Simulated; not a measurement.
# GaSb: how the settings move a single-point run

Question: which choices in the input matter for GaSb? The cell is built on a prototype (rocksalt) and needn't be the phase found in nature.

Method: reference: DFT, PBE, plane waves, PAW.

1 further run of the same task is left out (it didn't finish).

## Step 1: The structure to begin with

It takes space group Fm-3m (No. 225, cubic). Conventional cell: a = 5.746 Å, b = 5.746 Å, c = 5.746 Å, α = 90.00°, β = 90.00°, γ = 90.00°. Ga (site symmetry m-3m) is surrounded by 6 Sb at 2.87 Å. Sb (site symmetry m-3m) is surrounded by 6 Ga at 2.87 Å.

Structure file:

```cif
data_structure
_symmetry_space_group_name_H-M 'Fm-3m'
_symmetry_Int_Tables_number 225
_cell_length_a 5.7462
_cell_length_b 5.7462
_cell_length_c 5.7462
_cell_angle_alpha 90.000
_cell_angle_beta 90.000
_cell_angle_gamma 90.000
_cell_volume 189.74
loop_
_atom_site_label
_atom_site_type_symbol
_atom_site_symmetry_multiplicity
_atom_site_Wyckoff_symbol
_atom_site_fract_x
_atom_site_fract_y
_atom_site_fract_z
_atom_site_occupancy
Ga1 Ga 4 a 0.00000 0.00000 0.00000 1
Sb1 Sb 4 b 0.50000 0.00000 0.00000 1
```

## Step 2: Baseline

input.yaml

```yaml
crystal:
  lattice:
    - [0.0, 2.8731179487, 2.8731179487]
    - [2.8731179487, 0.0, 2.8731179487]
    - [2.8731179487, 2.8731179487, 0.0]
  atoms:
    - { symbol: Ga, position: [0.0, 0.0, 0.0] }
    - { symbol: Sb, position: [0.5, 0.5, 0.5] }
kpoints:
  mp_grid: { grid: [6, 6, 6] }
hamiltonian:
  xc: pbe
scf:
  occupations: { method: fermi_dirac, width: 0.02 }
  n_extra_bands: 4
output:
  forces: true
  stress: true
  eigenvalues: true
```

Started as:

```bash
$ dft run input.yaml --threads 4 --pin off --max-ram 3686MiB --backend cpu --events-out ev --progress --plain --runs-dir out
```

Standard output, cut to the lines that bear on the results:

```text
Warning: RAYON_NUM_THREADS=4 ignored (pool sized by the plan → 4); use --threads N
scf.n_extra_bands = 4 over 14 filled bands (N_el = 28.0): the run solves 18 bands
[...]
Pseudopotentials: kind: paw
Pseudopotential: Ga, paw, valence charge 13, recommended cutoff 420 eV (normal), Ga.paw
Pseudopotential: Sb, paw, valence charge 15, recommended cutoff 420 eV (normal), Sb.paw
Functional definition: PBE
[...]
Crystal: 2 atoms, lattice volume = 47.434 Å³
Basis set: ecut = 420 eV, 941 PW (Γ), exchange–correlation on 60×60×60 points (8 copies of the dense FFT grid, shifted against one another)
Bands: 18, of which v1, the nominal top of the filled ones, is band 14 counted from 1 (13 counted from 0)
Symmetry: 48 space group operations
Space group: Fm-3m (ITA 225), of the structure as read, at distance tolerance 3.6e-5 Å
k-points: 16 of 216
[...]
SCF iter   1: F=—  HF=-10267.367700 eV  |F-HF|=—  |Δ(HF+E_count)|=         —  Δρ=1.42e-3  dr2=1.64e-3  ethr=1.77e-3  ⟨swp⟩=6.4  Hψ=1451  notcnv=0
[...]
SCF iter   6: F=-10267.366212 eV  HF=-10267.366212 eV  |F-HF|=1.08e-7  |Δ(HF+E_count)|=   5.74e-7  Δρ=1.72e-5  dr2=9.39e-8  ethr=3.57e-10  ⟨swp⟩=3.6  Hψ=1234  notcnv=0
[...]
SCF converged after 6 iterations
Free energy (F): -10267.366212 eV
[...]
E sigma→0 (E₀):  -10267.364124 eV
Entropy (-TS):   -0.004175 eV (-2.087 meV/atom)
Fermi energy:    10.211454 eV
[...]
--- Forces (eV/Å), atoms counted from 1 ---
  atom   1  Ga    -0.00000000     0.00000000    -0.00000000
  atom   2  Sb     0.00000000    -0.00000000    -0.00000000
[...]
--- Stress (GPa, compression-positive) ---
        1.788951       0.000000      -0.000000
        0.000000       1.788951       0.000000
       -0.000000      -0.000000       1.788951
  P = ⅓ Tr σ = 1.7890 GPa (17.890 kbar)
--- Band table (eV; the first three rows and the last of 16) ---
  k-point 0: bands = ["-18.7528", "-18.7528", "-18.7416", "-18.7416", "-18.7416", "-4.8394", "-4.8394", "-4.8220", "-4.8220", "-4.8220", "-1.8999", "9.9928", "10.2041", "10.2041", "10.2041", "16.2914", "16.2914", "16.2914"]
[...]
```

Run time: 0.78 s. Hardware: 4 threads of Arm Neoverse N1, shared host; peak memory 0.35 GiB.

## Step 3: Variant: ecutrho_ratio 8

input.yaml, as its differences from that of step 2:

```diff
@@ -15,2 +15,3 @@
   n_extra_bands: 4
+  max_iter: 67
 output:
@@ -19 +20,3 @@
   eigenvalues: true
+basis:
+  ecutrho_ratio: 8
```

Started as:

```bash
$ dft run input.yaml --threads 4 --pin off --max-ram 3686MiB --backend cpu --events-out ev --progress --plain --runs-dir out
```

Standard output, cut to the lines that bear on the results:

```text
Warning: RAYON_NUM_THREADS=4 ignored (pool sized by the plan → 4); use --threads N
scf.n_extra_bands = 4 over 14 filled bands (N_el = 28.0): the run solves 18 bands
[...]
Pseudopotentials: kind: paw
Pseudopotential: Ga, paw, valence charge 13, recommended cutoff 420 eV (normal), Ga.paw
Pseudopotential: Sb, paw, valence charge 15, recommended cutoff 420 eV (normal), Sb.paw
Functional definition: PBE
[...]
Crystal: 2 atoms, lattice volume = 47.434 Å³
Basis set: ecut = 420 eV, 941 PW (Γ), exchange–correlation on 80×80×80 points (8 copies of the dense FFT grid, shifted against one another)
Bands: 18, of which v1, the nominal top of the filled ones, is band 14 counted from 1 (13 counted from 0)
Symmetry: 48 space group operations
Space group: Fm-3m (ITA 225), of the structure as read, at distance tolerance 3.6e-5 Å
k-points: 16 of 216
[...]
SCF iter   1: F=—  HF=-10267.367691 eV  |F-HF|=—  |Δ(HF+E_count)|=         —  Δρ=1.43e-3  dr2=1.64e-3  ethr=1.77e-3  ⟨swp⟩=6.3  Hψ=1452  notcnv=0
[...]
SCF iter   6: F=-10267.366208 eV  HF=-10267.366208 eV  |F-HF|=1.14e-7  |Δ(HF+E_count)|=   5.64e-7  Δρ=1.78e-5  dr2=9.93e-8  ethr=3.57e-10  ⟨swp⟩=3.6  Hψ=1239  notcnv=0
[...]
SCF converged after 6 iterations
Free energy (F): -10267.366208 eV
[...]
E sigma→0 (E₀):  -10267.364121 eV
Entropy (-TS):   -0.004175 eV (-2.087 meV/atom)
Fermi energy:    10.211456 eV
[...]
--- Forces (eV/Å), atoms counted from 1 ---
  atom   1  Ga    -0.00000000     0.00000000     0.00000000
  atom   2  Sb     0.00000000    -0.00000000     0.00000000
[...]
--- Stress (GPa, compression-positive) ---
        1.788949       0.000000       0.000000
       -0.000000       1.788949      -0.000000
        0.000000      -0.000000       1.788949
  P = ⅓ Tr σ = 1.7889 GPa (17.889 kbar)
--- Band table (eV; the first three rows and the last of 16) ---
  k-point 0: bands = ["-18.7528", "-18.7528", "-18.7416", "-18.7416", "-18.7416", "-4.8394", "-4.8394", "-4.8220", "-4.8220", "-4.8220", "-1.8999", "9.9928", "10.2041", "10.2041", "10.2041", "16.2914", "16.2914", "16.2914"]
[...]
```

Wall time 0.85 s (4 threads of Arm Neoverse N1, shared host); peak memory 0.38 GiB.

Changing the numerical grids leaves the energy as it was (0.0 meV/atom).

## Step 4: A further run, with the input changed

input.yaml, as its differences from that of step 2:

```diff
@@ -15,2 +15,3 @@
   n_extra_bands: 4
+  max_iter: 94
 output:
@@ -19 +20,4 @@
   eigenvalues: true
+magnetization:
+  spin_polarized: true
+  initial_magnetization: 6.0
```

Started as:

```bash
$ dft run input.yaml --threads 4 --pin off --max-ram 3686MiB --backend cpu --events-out ev --progress --plain --runs-dir out
```

Standard output, cut to the lines that bear on the results:

```text
Warning: the band count 18 (scf.n_extra_bands) hosts the net moment |M| = 6.0000 μB (N_el = 28) but caps the reachable moment at 2·n_bands − N_el = 8.0000 μB, below the 21 bands that the automatic rule leaves for it — a moment growing past the seed, or the majority channel's smearing [...]
Warning: RAYON_NUM_THREADS=4 ignored (pool sized by the plan → 4); use --threads N
scf.n_extra_bands = 4 over 14 filled bands (N_el = 28.0): the run solves 18 bands
[...]
Pseudopotentials: kind: paw
Pseudopotential: Ga, paw, valence charge 13, recommended cutoff 420 eV (normal), Ga.paw
Pseudopotential: Sb, paw, valence charge 15, recommended cutoff 420 eV (normal), Sb.paw
Functional definition: PBE
[...]
Crystal: 2 atoms, lattice volume = 47.434 Å³
Basis set: ecut = 420 eV, 941 PW (Γ), exchange–correlation on 60×60×60 points (8 copies of the dense FFT grid, shifted against one another)
Bands: 18, of which v1, the nominal top of the filled ones, is band 14 counted from 1 (13 counted from 0)
Symmetry: 48 space group operations
Space group: Fm-3m (ITA 225), of the structure as read, at distance tolerance 3.6e-5 Å
[...]
WARN: the starting moments were not kept: the SCF closed with an absolute magnetisation of 7.7e-5 μB, where they sum to 6 μB in size (2 sites). That is at most 0.1 of that sum. Measured as dr2_m measures the in/out step, that magnetisation stands 4.9e-10 eV from none, at or under the [...]
SCF converged after 23 iterations
Magnetization: 0.0001 μB (14.0000 up, 14.0000 down)
Absolute magnetization: 0.0001 μB (∫|ρ↑−ρ↓|, with the PAW one-centre terms)
Spin contamination: 0.0000 ħ² per cell (⟨S²⟩ above its minimum at these occupations)
Per-site moments (μB) at R_I (Å): [(1.102963148287636e-5, 1.18516115383875), (3.3799602641053074e-5, 1.18516115383875)]
Free energy (F): -10267.366212 eV
[...]
E sigma→0 (E₀):  -10267.364124 eV
Entropy (-TS):   -0.004175 eV (-2.088 meV/atom)
Fermi energy:    10.211387 eV
[...]
--- Forces (eV/Å), atoms counted from 1 ---
  atom   1  Ga    -0.00000000     0.00000000     0.00000000
  atom   2  Sb     0.00000000    -0.00000000     0.00000000
[...]
--- Stress (GPa, compression-positive) ---
        1.788934       0.000000       0.000000
       -0.000000       1.788934      -0.000000
       -0.000000       0.000000       1.788934
  P = ⅓ Tr σ = 1.7889 GPa (17.889 kbar)
--- Band table (eV; the first three rows and the last of 32) ---
  k-point 0 ↑: bands = ["-18.7534", "-18.7534", "-18.7423", "-18.7423", "-18.7423", "-4.8400", "-4.8400", "-4.8225", "-4.8225", "-4.8225", "-1.9000", "9.9926", "10.2040", "10.2040", "10.2040", "16.2913", "16.2913", "16.2913"]
[...]
```

It took 2.7 s on 4 threads of Arm Neoverse N1, shared host; peak memory 0.36 GiB.

## Step 5: Can this result be trusted?

The run converged and reported no error, with warnings (moment headroom below auto, seeded moment not kept). Its log warns: «the band count 18 (scf.n_extra_bands) hosts the net moment |M| = 6.0000 μB (N_el = 28) but caps the reachable moment at 2·n_bands − N_el = 8.0000 μB ...»

Look at the input: magnetization.spin_polarized is true; magnetization.initial_magnetization is 6.0. The moment was given up during the SCF, as the warning says. The run ends with a total moment of 0.00 μB.

The way back: delete magnetization.spin_polarized and magnetization.initial_magnetization (the default then holds).

With the changed spin polarisation the energy stays within 0.5 meV/atom: no moment survives, so both runs end on the same non-magnetic state.

## Step 6: The same system, input altered

input.yaml, as its differences from that of step 2:

```diff
@@ -13,3 +13,3 @@
 scf:
-  occupations: { method: fermi_dirac, width: 0.02 }
+  occupations: { method: fixed }
   n_extra_bands: 4
```

Started as:

```bash
$ dft run input.yaml --threads 4 --pin off --max-ram 3686MiB --backend cpu --events-out ev --progress --plain --runs-dir out
```

Standard output, cut to the lines that bear on the results:

```text
Warning: RAYON_NUM_THREADS=4 ignored (pool sized by the plan → 4); use --threads N
scf.n_extra_bands = 4 over 14 filled bands (N_el = 28.0): the run solves 18 bands
[...]
Pseudopotentials: kind: paw
Pseudopotential: Ga, paw, valence charge 13, recommended cutoff 420 eV (normal), Ga.paw
Pseudopotential: Sb, paw, valence charge 15, recommended cutoff 420 eV (normal), Sb.paw
Functional definition: PBE
[...]
Crystal: 2 atoms, lattice volume = 47.434 Å³
Basis set: ecut = 420 eV, 941 PW (Γ), exchange–correlation on 60×60×60 points (8 copies of the dense FFT grid, shifted against one another)
Bands: 18, of which v1, the nominal top of the filled ones, is band 14 counted from 1 (13 counted from 0)
Symmetry: 48 space group operations
Space group: Fm-3m (ITA 225), of the structure as read, at distance tolerance 3.6e-5 Å
k-points: 16 of 216
[...]
SCF iter   1: F=—  HF=-10266.718601 eV  |F-HF|=—  |Δ(HF+E_count)|=         —  Δρ=7.87e-3  dr2=4.99e-2  ethr=1.77e-3  ⟨swp⟩=4.9  Hψ=1208  notcnv=0  defer=27
[...]
SCF iter   6: F=-10266.701305 eV  HF=-10266.701305 eV  |F-HF|=7.13e-10  |Δ(HF+E_count)|=   1.50e-6  Δρ=1.06e-5  dr2=3.73e-8  ethr=3.57e-10  ⟨swp⟩=5.7  Hψ=1507  notcnv=0
WARN: a fill by count may have filled part of one level: at k-index 9 the highest filled band, 8.135845 eV, and the lowest empty band, 8.135845 eV, stand 1.776e-15 eV apart, within the solve's uncertainty, 3.162e-4 eV. If they are one level, whatever splits it, however little, can move [...]
SCF converged after 6 iterations
Free energy (F): -10266.701305 eV
[...]
E sigma→0 (E₀):  -10266.701305 eV
Fermi energy:    11.058861 eV
[...]
--- Forces (eV/Å), atoms counted from 1 ---
  atom   1  Ga    -0.00000000     0.00000000     0.00000000
  atom   2  Sb     0.00000000    -0.00000000     0.00000000
[...]
--- Stress (GPa, compression-positive) ---
        3.352028       0.000000      -0.000000
        0.000000       3.352028      -0.000000
       -0.000000       0.000000       3.352028
  P = ⅓ Tr σ = 3.3520 GPa (33.520 kbar)
--- Band table (eV; the first three rows and the last of 16) ---
  k-point 0: bands = ["-18.5183", "-18.5183", "-18.5076", "-18.5076", "-18.5076", "-5.0318", "-5.0318", "-5.0175", "-5.0175", "-5.0175", "-1.8545", "9.9916", "10.2446", "10.2446", "10.2446", "16.2811", "16.2811", "16.2811"]
[...]
```

It took 0.86 s on 4 threads of Arm Neoverse N1, shared host; peak memory 0.35 GiB.

(Part 1 of 2 ends here.)
